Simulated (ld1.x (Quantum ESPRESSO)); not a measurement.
# Mercury: generating and testing a TM potential, part 2 of 2

Do these settings give a usable potential? It is generated, then checked for transferability, scattering, ghosts and hardness.

ld1.x (Quantum ESPRESSO) 7.5; LDA (PW92), scalar-relativistic. The steps go on from the part before.

## (3) Transferability test

Input file Hg.test.in:

```
 &input
   title='Hg', zed=80., rel=1, dft='PW', iswitch=2,
   config='[Xe] 4f14 5d10 6s2 6p0'
 /
 &test
   file_pseudo='Hg.UPF', nconf=10,
   configts(1)='5p6 5d10 6s2 6p0',
   configts(2)='5p6 5d10 6s1 6p0',
   configts(3)='5p6 5d10 6s0 6p0',
   configts(4)='5p6 5d9 6s0 6p0',
   configts(5)='5p6 5d9 6s2 6p1',
   configts(6)='5p6 5d10 6s0 6p1',
   configts(7)='5p6 5d9 6s2 6p0',
   configts(8)='5p6 5d10 6s1.5 6p0',
   configts(9)='5p6 5d10 6s1 6p0', lsdts(9)=1,
   configts(10)='5p6 5d9 6s0 6p0', lsdts(10)=1
 /
```

Command:

```bash
$ ld1.x < Hg.test.in > Hg.test.out
```

Hg.test.out, the pseudopotential blocks:

```text
     ---------------------- Testing the pseudopotential ----------------------

     Hg
     scalar relativistic calculation

     atomic number is 80.00   valence charge is 18.00
     dft =PW   lsd =0 sic =0 latt =0  beta=0.20 tr2=1.0E-14
     mesh =1279 r(mesh) =  98.78773 xmin = -7.00 dx = 0.01250

     n l     nl             e AE (Ry)        e PS (Ry)    De AE-PS (Ry)
     2 1     5P   1( 6.00)       -4.90681       -4.90693        0.00012
     3 2     5D   1(10.00)       -0.74006       -0.74007        0.00001
     1 0     6S   1( 2.00)       -0.52392       -0.52392        0.00000
     3 1     6P   1( 0.00)       -0.08699       -0.05240       -0.03459  !

     eps = 7.3E-15  iter = 12

     Etot =  -39223.948284 Ry,  -19611.974142 Ha, -533669.003419 eV
     Etotps =  -486.556724 Ry,    -243.278362 Ha,   -6619.941478 eV

     Ekin =      88.241911 Ry,      44.120956 Ha,    1200.592365 eV
     Encl =    -362.353122 Ry,    -181.176561 Ha,   -4930.065376 eV
     Ehrt =     202.674701 Ry,     101.337350 Ha,    2757.529782 eV
     Ecxc =    -281.560330 Ry,    -140.780165 Ha,   -3830.823444 eV
     (Ecc =    -250.962924 Ry,    -125.481462 Ha,   -3414.524531 eV)
     Epseu=    -133.559885 Ry,     -66.779942 Ha,   -1817.174804 eV

     ---------------------- End of pseudopotential test ----------------------

     ---------------------- Testing the pseudopotential ----------------------

     Hg
     scalar relativistic calculation

     atomic number is 80.00   valence charge is 18.00
     dft =PW   lsd =0 sic =0 latt =0  beta=0.20 tr2=1.0E-14
     mesh =1279 r(mesh) =  98.78773 xmin = -7.00 dx = 0.01250

     n l     nl             e AE (Ry)        e PS (Ry)    De AE-PS (Ry)
     2 1     5P   1( 6.00)       -5.58005       -5.57557       -0.00448
     3 2     5D   1(10.00)       -1.40398       -1.40274       -0.00124
     1 0     6S   1( 1.00)       -1.11022       -1.11117        0.00094
     3 1     6P   1( 0.00)       -0.56391       -0.49105       -0.07286  !

     eps = 1.3E-15  iter =  9

     Etot =  -39223.136733 Ry,  -19611.568366 Ha, -533657.961707 eV
     Etotps =  -485.744496 Ry,    -242.872248 Ha,   -6608.890542 eV
     dEtot_ae =       0.811551 Ry
     dEtot_ps =       0.812229 Ry,   Delta E=      -0.000678 Ry

     Ekin =      88.921327 Ry,      44.460663 Ha,    1209.836282 eV
     Encl =    -349.858174 Ry,    -174.929087 Ha,   -4760.062953 eV
     Ehrt =     190.999348 Ry,      95.499674 Ha,    2598.678517 eV
     Ecxc =    -281.076672 Ry,    -140.538336 Ha,   -3824.242947 eV
     (Ecc =    -250.962924 Ry,    -125.481462 Ha,   -3414.524531 eV)
     Epseu=    -134.730324 Ry,     -67.365162 Ha,   -1833.099442 eV

     ---------------------- End of pseudopotential test ----------------------

     ---------------------- Testing the pseudopotential ----------------------

     Hg
     scalar relativistic calculation

     atomic number is 80.00   valence charge is 18.00
     dft =PW   lsd =0 sic =0 latt =0  beta=0.20 tr2=1.0E-14
     mesh =1279 r(mesh) =  98.78773 xmin = -7.00 dx = 0.01250

     n l     nl             e AE (Ry)        e PS (Ry)    De AE-PS (Ry)
     2 1     5P   1( 6.00)       -6.32893       -6.32014       -0.00880  !
     3 2     5D   1(10.00)       -2.13698       -2.13527       -0.00171
     1 0     6S   1( 0.00)       -1.74780       -1.75092        0.00312
     3 1     6P   1( 0.00)       -1.10672       -0.99548       -0.11124  !

     eps = 5.7E-16  iter =  7

     Etot =  -39221.711551 Ry,  -19610.855775 Ha, -533638.571119 eV
     Etotps =  -484.316940 Ry,    -242.158470 Ha,   -6589.467662 eV
     dEtot_ae =       2.236733 Ry
     dEtot_ps =       2.239784 Ry,   Delta E=      -0.003051 Ry

     Ekin =      89.686654 Ry,      44.843327 Ha,    1220.249086 eV
     Encl =    -335.981148 Ry,    -167.990574 Ha,   -4571.256397 eV
     Ehrt =     178.712065 Ry,      89.356032 Ha,    2431.501509 eV
     Ecxc =    -280.543864 Ry,    -140.271932 Ha,   -3816.993720 eV
     (Ecc =    -250.962924 Ry,    -125.481462 Ha,   -3414.524531 eV)
     Epseu=    -136.190646 Ry,     -68.095323 Ha,   -1852.968140 eV

     ---------------------- End of pseudopotential test ----------------------

     ---------------------- Testing the pseudopotential ----------------------

     Hg
     scalar relativistic calculation

     atomic number is 80.00   valence charge is 18.00
     dft =PW   lsd =0 sic =0 latt =0  beta=0.20 tr2=1.0E-14
     mesh =1279 r(mesh) =  98.78773 xmin = -7.00 dx = 0.01250

     n l     nl             e AE (Ry)        e PS (Ry)    De AE-PS (Ry)
     2 1     5P   1( 6.00)       -7.41270       -7.42038        0.00767  !
     3 2     5D   1( 9.00)       -3.14326       -3.15013        0.00687  !
     1 0     6S   1( 0.00)       -2.54201       -2.54686        0.00485
     3 1     6P   1( 0.00)       -1.78597       -1.61651       -0.16946  !

     eps = 8.0E-15  iter =  8

     Etot =  -39219.079082 Ry,  -19609.539541 Ha, -533602.754555 eV
     Etotps =  -481.681512 Ry,    -240.840756 Ha,   -6553.610841 eV
     dEtot_ae =       4.869202 Ry
     dEtot_ps =       4.875212 Ry,   Delta E=      -0.006010 Ry

     Ekin =      87.132576 Ry,      43.566288 Ha,    1185.499084 eV
     Encl =    -318.059669 Ry,    -159.029834 Ha,   -4327.422248 eV
     Ehrt =     162.159616 Ry,      81.079808 Ha,    2206.293968 eV
     Ecxc =    -279.379172 Ry,    -139.689586 Ha,   -3801.147285 eV
     (Ecc =    -250.962924 Ry,    -125.481462 Ha,   -3414.524531 eV)
     Epseu=    -133.534862 Ry,     -66.767431 Ha,   -1816.834360 eV

     ---------------------- End of pseudopotential test ----------------------

     ---------------------- Testing the pseudopotential ----------------------

     Hg
     scalar relativistic calculation

     atomic number is 80.00   valence charge is 18.00
     dft =PW   lsd =0 sic =0 latt =0  beta=0.20 tr2=1.0E-14
     mesh =1279 r(mesh) =  98.78773 xmin = -7.00 dx = 0.01250

     n l     nl             e AE (Ry)        e PS (Ry)    De AE-PS (Ry)
     2 1     5P   1( 6.00)       -5.29026       -5.35733        0.06707  !
     3 2     5D   1( 9.00)       -1.06251       -1.11993        0.05742  !
     1 0     6S   1( 2.00)       -0.70118       -0.73984        0.03866  !
     3 1     6P   1( 1.00)       -0.18972       -0.16045       -0.02927  !

     eps = 6.0E-15  iter = 18

     Etot =  -39223.186575 Ry,  -19611.593288 Ha, -533658.639846 eV
     Etotps =  -485.736415 Ry,    -242.868207 Ha,   -6608.780596 eV
     dEtot_ae =       0.761709 Ry
     dEtot_ps =       0.820310 Ry,   Delta E=      -0.058601 Ry

     Ekin =      86.199313 Ry,      43.099657 Ha,    1172.801403 eV
     Encl =    -355.860489 Ry,    -177.930245 Ha,   -4841.728612 eV
     Ehrt =     195.702797 Ry,      97.851398 Ha,    2662.672196 eV
     Ecxc =    -280.876397 Ry,    -140.438199 Ha,   -3821.518067 eV
     (Ecc =    -250.962924 Ry,    -125.481462 Ha,   -3414.524531 eV)
     Epseu=    -130.901638 Ry,     -65.450819 Ha,   -1781.007516 eV

     ---------------------- End of pseudopotential test ----------------------

     ---------------------- Testing the pseudopotential ----------------------

     Hg
     scalar relativistic calculation

     atomic number is 80.00   valence charge is 18.00
     dft =PW   lsd =0 sic =0 latt =0  beta=0.20 tr2=1.0E-14
     mesh =1279 r(mesh) =  98.78773 xmin = -7.00 dx = 0.01250

     n l     nl             e AE (Ry)        e PS (Ry)    De AE-PS (Ry)
     2 1     5P   1( 6.00)       -5.71755       -5.76142        0.04387  !
     3 2     5D   1(10.00)       -1.53249       -1.57912        0.04663  !
     1 0     6S   1( 0.00)       -1.20284       -1.23994        0.03710  !
     3 1     6P   1( 1.00)       -0.63881       -0.58549       -0.05332  !

     eps = 6.7E-15  iter = 13

     Etot =  -39222.582579 Ry,  -19611.291290 Ha, -533650.422062 eV
     Etotps =  -485.109410 Ry,    -242.554705 Ha,   -6600.249768 eV
     dEtot_ae =       1.365704 Ry
     dEtot_ps =       1.447314 Ry,   Delta E=      -0.081609 Ry

     Ekin =      89.924080 Ry,      44.962040 Ha,    1223.479431 eV
     Encl =    -346.274353 Ry,    -173.137177 Ha,   -4711.302590 eV
     Ehrt =     187.928059 Ry,      93.964030 Ha,    2556.891502 eV
     Ecxc =    -280.851857 Ry,    -140.425928 Ha,   -3821.184173 eV
     (Ecc =    -250.962924 Ry,    -125.481462 Ha,   -3414.524531 eV)
     Epseu=    -135.835339 Ry,     -67.917670 Ha,   -1848.133938 eV

     ---------------------- End of pseudopotential test ----------------------

     ---------------------- Testing the pseudopotential ----------------------

     Hg
     scalar relativistic calculation

     atomic number is 80.00   valence charge is 18.00
     dft =PW   lsd =0 sic =0 latt =0  beta=0.20 tr2=1.0E-14
     mesh =1279 r(mesh) =  98.78773 xmin = -7.00 dx = 0.01250

     n l     nl             e AE (Ry)        e PS (Ry)    De AE-PS (Ry)
     2 1     5P   1( 6.00)       -5.82356       -5.83597        0.01241  !
     3 2     5D   1( 9.00)       -1.59336       -1.59865        0.00529  !
     1 0     6S   1( 2.00)       -1.19602       -1.19479       -0.00123
     3 1     6P   1( 0.00)       -0.61435       -0.52835       -0.08599  !

     eps = 7.4E-15  iter = 10

     Etot =  -39222.791841 Ry,  -19611.395921 Ha, -533653.269221 eV
     Etotps =  -485.397561 Ry,    -242.698780 Ha,   -6604.170257 eV
     dEtot_ae =       1.156442 Ry
     dEtot_ps =       1.159163 Ry,   Delta E=      -0.002721 Ry

     Ekin =      85.931314 Ry,      42.965657 Ha,    1169.155088 eV
     Encl =    -347.132723 Ry,    -173.566361 Ha,   -4722.981301 eV
     Ehrt =     187.347982 Ry,      93.673991 Ha,    2548.999144 eV
     Ecxc =    -280.590223 Ry,    -140.295112 Ha,   -3817.624472 eV
     (Ecc =    -250.962924 Ry,    -125.481462 Ha,   -3414.524531 eV)
     Epseu=    -130.953910 Ry,     -65.476955 Ha,   -1781.718716 eV

     ---------------------- End of pseudopotential test ----------------------

     ---------------------- Testing the pseudopotential ----------------------

     Hg
     scalar relativistic calculation

     atomic number is 80.00   valence charge is 18.00
     dft =PW   lsd =0 sic =0 latt =0  beta=0.20 tr2=1.0E-14
     mesh =1279 r(mesh) =  98.78773 xmin = -7.00 dx = 0.01250

     n l     nl             e AE (Ry)        e PS (Ry)    De AE-PS (Ry)
     2 1     5P   1( 6.00)       -5.23263       -5.23049       -0.00214
     3 2     5D   1(10.00)       -1.06203       -1.06136       -0.00067
     1 0     6S   1( 1.50)       -0.80921       -0.80958        0.00036
     3 1     6P   1( 0.00)       -0.31399       -0.25962       -0.05436  !

     eps = 4.4E-15  iter =  9

     Etot =  -39223.615843 Ry,  -19611.807922 Ha, -533664.480339 eV
     Etotps =  -486.224085 Ry,    -243.112042 Ha,   -6615.415688 eV
     dEtot_ae =       0.332440 Ry
     dEtot_ps =       0.332639 Ry,   Delta E=      -0.000199 Ry

     Ekin =      88.570097 Ry,      44.285048 Ha,    1205.057559 eV
     Encl =    -356.304269 Ry,    -178.152135 Ha,   -4847.766548 eV
     Ehrt =     196.943403 Ry,      98.471702 Ha,    2679.551507 eV
     Ecxc =    -281.326598 Ry,    -140.663299 Ha,   -3827.643362 eV
     (Ecc =    -250.962924 Ry,    -125.481462 Ha,   -3414.524531 eV)
     Epseu=    -134.106718 Ry,     -67.053359 Ha,   -1824.614844 eV

     ---------------------- End of pseudopotential test ----------------------

     ---------------------- Testing the pseudopotential ----------------------

     Hg
     scalar relativistic calculation

     atomic number is 80.00   valence charge is 18.00
     dft =PW   lsd =1 sic =0 latt =0  beta=0.20 tr2=1.0E-14
     mesh =1279 r(mesh) =  98.78773 xmin = -7.00 dx = 0.01250

     n l     nl             e AE (Ry)        e PS (Ry)    De AE-PS (Ry)
     2 1     5P   1( 3.00)       -5.58099       -5.57705       -0.00394
     3 2     5D   1( 5.00)       -1.41278       -1.41232       -0.00046
     1 0     6S   1( 1.00)       -1.13310       -1.13402        0.00092
     3 1     6P   1( 0.00)       -0.58356       -0.50873       -0.07483  !
     2 1     5P   2( 3.00)       -5.57572       -5.57092       -0.00480
     3 2     5D   2( 5.00)       -1.39158       -1.38971       -0.00188
     1 0     6S   2( 0.00)       -1.08173       -1.08283        0.00111
     3 1     6P   2( 0.00)       -0.53848       -0.46791       -0.07057  !

     eps = 3.8E-16  iter =  9

     Etot =  -39223.149479 Ry,  -19611.574739 Ha, -533658.135126 eV
     Etotps =  -485.757196 Ry,    -242.878598 Ha,   -6609.063345 eV
     dEtot_ae =       0.798805 Ry
     dEtot_ps =       0.799528 Ry,   Delta E=      -0.000723 Ry

     Ekin =      88.938491 Ry,      44.469246 Ha,    1210.069817 eV
     Encl =    -349.878242 Ry,    -174.939121 Ha,   -4760.335994 eV
     Ehrt =     191.022221 Ry,      95.511110 Ha,    2598.989717 eV
     Ecxc =    -281.092500 Ry,    -140.546250 Ha,   -3824.458293 eV
     (Ecc =    -250.962924 Ry,    -125.481462 Ha,   -3414.524531 eV)
     Epseu=    -134.747166 Ry,     -67.373583 Ha,   -1833.328591 eV

     ---------------------- End of pseudopotential test ----------------------

     ---------------------- Testing the pseudopotential ----------------------

     Hg
     scalar relativistic calculation

     atomic number is 80.00   valence charge is 18.00
     dft =PW   lsd =1 sic =0 latt =0  beta=0.20 tr2=1.0E-14
     mesh =1279 r(mesh) =  98.78773 xmin = -7.00 dx = 0.01250

     n l     nl             e AE (Ry)        e PS (Ry)    De AE-PS (Ry)
     2 1     5P   1( 3.00)       -7.43410       -7.44223        0.00813  !
     3 2     5D   1( 5.00)       -3.16576       -3.17279        0.00703  !
     1 0     6S   1( 0.00)       -2.55551       -2.56152        0.00600  !
     3 1     6P   1( 0.00)       -1.79476       -1.62320       -0.17157  !
     2 1     5P   2( 3.00)       -7.38961       -7.39678        0.00716  !
     3 2     5D   2( 4.00)       -3.11908       -3.12577        0.00669  !
     1 0     6S   2( 0.00)       -2.52742       -2.53109        0.00367
     3 1     6P   2( 0.00)       -1.77647       -1.60925       -0.16721  !

     eps = 8.1E-15  iter =  8

     Etot =  -39219.090742 Ry,  -19609.545371 Ha, -533602.913198 eV
     Etotps =  -481.693265 Ry,    -240.846632 Ha,   -6553.770738 eV
     dEtot_ae =       4.857542 Ry
     dEtot_ps =       4.863460 Ry,   Delta E=      -0.005918 Ry

     Ekin =      87.137843 Ry,      43.568922 Ha,    1185.570754 eV
     Encl =    -318.064548 Ry,    -159.032274 Ha,   -4327.488640 eV
     Ehrt =     162.166638 Ry,      81.083319 Ha,    2206.389511 eV
     Ecxc =    -279.392117 Ry,    -139.696059 Ha,   -3801.323405 eV
     (Ecc =    -250.962924 Ry,    -125.481462 Ha,   -3414.524531 eV)
     Epseu=    -133.541080 Ry,     -66.770540 Ha,   -1816.918958 eV

     ---------------------- End of pseudopotential test ----------------------
```

Energies count from the reference configuration 5p6 5d10 6s2 6p0; the error is all-electron less pseudo. Spin-polarised rows fill open shells by Hund's rule and count from the unpolarised reference.

```tsv
valence configuration	charge	ΔE all-electron (eV)	error AE − PS (meV)
5p6 5d10 6s1 6p0	+1	11.042	-9.2
5p6 5d10 6s0 6p0	+2	30.432	-42
5p6 5d9 6s0 6p0	+3	66.249	-82
5p6 5d9 6s2 6p1	0	10.364	-797
5p6 5d10 6s0 6p1	+1	18.581	-1110
5p6 5d9 6s2 6p0	+1	15.734	-37
5p6 5d10 6s1.5 6p0	+0.5	4.523	-2.7
5p6 5d10 6s1 6p0 (spin-polarised)	+1	10.868	-9.8
5p6 5d9 6s0 6p0 (spin-polarised)	+3	66.090	-81
```

## (4) Logarithmic derivatives

Taken from the files of the generation run. The phase is arctan(r·u′/u) with u = r·R, unwrapped, with energies in Ry. A pole is an energy at which the radial function vanishes at the test radius. The pseudo phase is shifted by a multiple of π to meet the all-electron one at the reference energy. Levels narrower than the energy grid can be missing from the poles. The last column is the largest difference on the grid between −1 and +1 Ry.

| channel | radius (bohr) | reference (Ry) | poles AE | poles PS | window around the reference with phases within 0.05 rad (Ry) | largest difference near zero (rad) |
| --- | --- | --- | --- | --- | --- | --- |
| s | 2.04 | -0.52 | 4.67 | 3.47 | below 2.7 | 0.028 |
| p | 2.04 | -4.91 | -4.68 | -4.68 | below -1.4 | 0.334 |
| d | 2.04 | -0.74 | 0.25 | 0.31 | below 2.2 | 0.019 |

Phases (rad) along the scan:

```tsv
E (Ry)	p AE	p PS	d AE	d PS
-7.00	1.341	1.348	1.378	1.381
-6.48	1.317	1.325	1.370	1.373
-5.96	1.270	1.280	1.359	1.363
-5.44	1.109	1.128	1.348	1.351
-4.92	-1.299	-1.299	1.333	1.338
-4.40	-1.667	-1.660	1.315	1.321
-3.88	-1.736	-1.725	1.292	1.298
-3.36	-1.775	-1.759	1.260	1.268
-2.84	-1.806	-1.785	1.213	1.222
-2.32	-1.838	-1.809	1.132	1.144
-1.80	-1.873	-1.833	0.955	0.973
-1.28	-1.917	-1.861	0.344	0.368
-0.76	-1.974	-1.894	-0.998	-0.998
-0.24	-2.054	-1.933	-1.429	-1.423
0.28	-2.178	-1.984	-1.577	-1.565
0.80	-2.387	-2.053	-1.659	-1.640
1.32	-2.767	-2.150	-1.718	-1.691
1.84	-3.355	-2.295	-1.771	-1.732
2.36	-3.879	-2.526	-1.826	-1.770
2.88	-4.184	-2.889	-1.892	-1.810
3.40	-4.354	-3.364	-1.981	-1.854
3.92	-4.458	-3.785	-2.117	-1.907
4.44	-4.528	-4.066	-2.355	-1.976
4.96	-4.578	-4.241	-2.806	-2.072
```

## (5) Plane-wave convergence, by spherical Bessel functions

A separate test, outside the generator: the pseudo-atom's Hamiltonian at the reference potential is diagonalised in spherical Bessel functions j_l(qr) that vanish at 20 bohr, with q² up to the cutoff.

All-electron valence levels (Ry): 5p -4.9068, 6p -0.0870, 5d -0.7401, 6s -0.5239. The lowest levels of each channel (Ry) by cutoff; the last column sums, over occupied levels, occupation times the distance from the level at 400 Ry. A positive value at high cutoff is not a bound level.

```tsv
cutoff (Ry)	p #1	p #2	d #1	s #1	f #1	Σ f·Δε (mRy)
8	-2.5483	-0.0162	0.0621	-0.5122	0.1168	22197.2
21	-4.5868	-0.0500	-0.4683	-0.5221	0.1168	4641.2
50	-4.7936	-0.0515	-0.7398	-0.5238	0.1168	682.6
90	-4.8974	-0.0522	-0.7400	-0.5239	0.1168	57.1
160	-4.9063	-0.0523	-0.7400	-0.5239	0.1168	3.4
180	-4.9066	-0.0523	-0.7400	-0.5239	0.1168	1.9
260	-4.9069	-0.0523	-0.7400	-0.5239	0.1168	0.3
350	-4.9069	-0.0523	-0.7400	-0.5239	0.1168	0.1
400	-4.9069	-0.0523	-0.7400	-0.5239	0.1168	0.0
```

The sum stays within 10 mRy from 160 Ry and within 1 mRy from 260 Ry. The sum leaves out empty levels, which can need more. Ghost test: no level below the all-electron spectrum of its channel (p, d, s, f tested).

## (6) Summary of results

This closing draws on all 2 parts.

| quantity | value |
| --- | --- |
| cutoffs for 10 and 1 mRy, occupied levels | 160 Ry and 260 Ry |
| bound ghosts | none found |
| largest test error (AE − PS), unpolarised tests | -1110 meV, for 5p6 5d10 6s0 6p1 |
| largest phase difference near zero energy, channels read | 0.334 rad |

By total energies transferability is poor: the largest error is 1110 meV on 18.6 eV, for 5p6 5d10 6s0 6p1. The potential is very hard: the looser tolerance needs 160 Ry. The slowest occupied level is 5p: taken alone it needs 160 Ry to come within 1 mRy, against 50 Ry for 5d. The Bessel-basis test finds no level below the valence levels. Near zero energy the largest phase difference among the channels read is 0.33 rad, in the p channel. These are tests on the free atom; a crystal test is still owed.

Run time: the run behind this took 2.9 s on one thread of Arm Neoverse N1. The machine was shared with other jobs.
